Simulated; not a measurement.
Run this with the program, Python API and show what comes out.

`run_methods.py`
```python
"""One geometry of CH6ClPSi, method by method."""

import dft as az


def main() -> None:
    geometry = (
        az.Crystal.molecule()
        .atom("P", (-1.9028, 0.1848, -0.7401))
        .atom("Si", (-0.2375, -0.8985, 0.1081))
        .atom("C", (1.1378, 0.2236, 0.4927))
        .atom("Cl", (1.8993, 0.9607, -0.9828))
        .atom("H", (-1.2209, 0.9145, -1.7659))
        .atom("H", (-1.9511, 1.3176, 0.1685))
        .atom("H", (0.1812, -1.962, -0.8434))
        .atom("H", (-0.6906, -1.5312, 1.3414))
        .atom("H", (0.876, 1.0563, 1.2114))
        .atom("H", (1.9918, -0.317, 1.013))
    )

    base = geometry.calculation().basis(gaussian="cc-pVDZ")

    methods = ["mp2", "ccsd", "ccsd_t"]
    batch = az.Session.batch([base.correlation(m).input() for m in methods])
    reports = sorted(batch.plan().execute().molecular_reports, key=lambda each: each["member"])
    print(f"Hartree-Fock reference {reports[0]['reference_energy_ev'] / 27.211386246:.6f} Ha")
    best = reports[-1]["free_energy_ev"] - reports[-1]["reference_energy_ev"]
    for method, each in zip(methods, reports):
        gained = each["free_energy_ev"] - each["reference_energy_ev"]
        print(f"{method:8s} total {each['free_energy_ev'] / 27.211386246:.6f} Ha  correlation {gained:9.4f} eV  ({100 * gained / best:.1f} % of the last)")


if __name__ == "__main__":
    main()
```

```console
$ python run_methods.py
Hartree-Fock reference -1130.524807 Ha
mp2      total -1131.030018 Ha  correlation  -13.7475 eV  (86.2 % of the last)
ccsd     total -1131.094604 Ha  correlation  -15.5050 eV  (97.3 % of the last)
ccsd_t   total -1131.110614 Ha  correlation  -15.9406 eV  (100.0 % of the last)
```

Total energies depend on the basis set; only differences at equal settings carry meaning. The geometry is a force-field or estimated start, not a minimum of this method, and the basis set is short of its limit. A lower total doesn't mark the better method: functionals have no common bound, and MP2 and coupled cluster aren't variational. Inner cores stay frozen, so this is valence correlation. For Al to Cl the sets with a tight d function, cc-pV(X+d)Z, are usual.

(Lines on the test bed's own set-up are left out of the output.)

Cost: the run behind this (10 atoms in its input) took 17 s of wall time on one thread of Arm Neoverse V1. The host was shared, and the program was a development build.
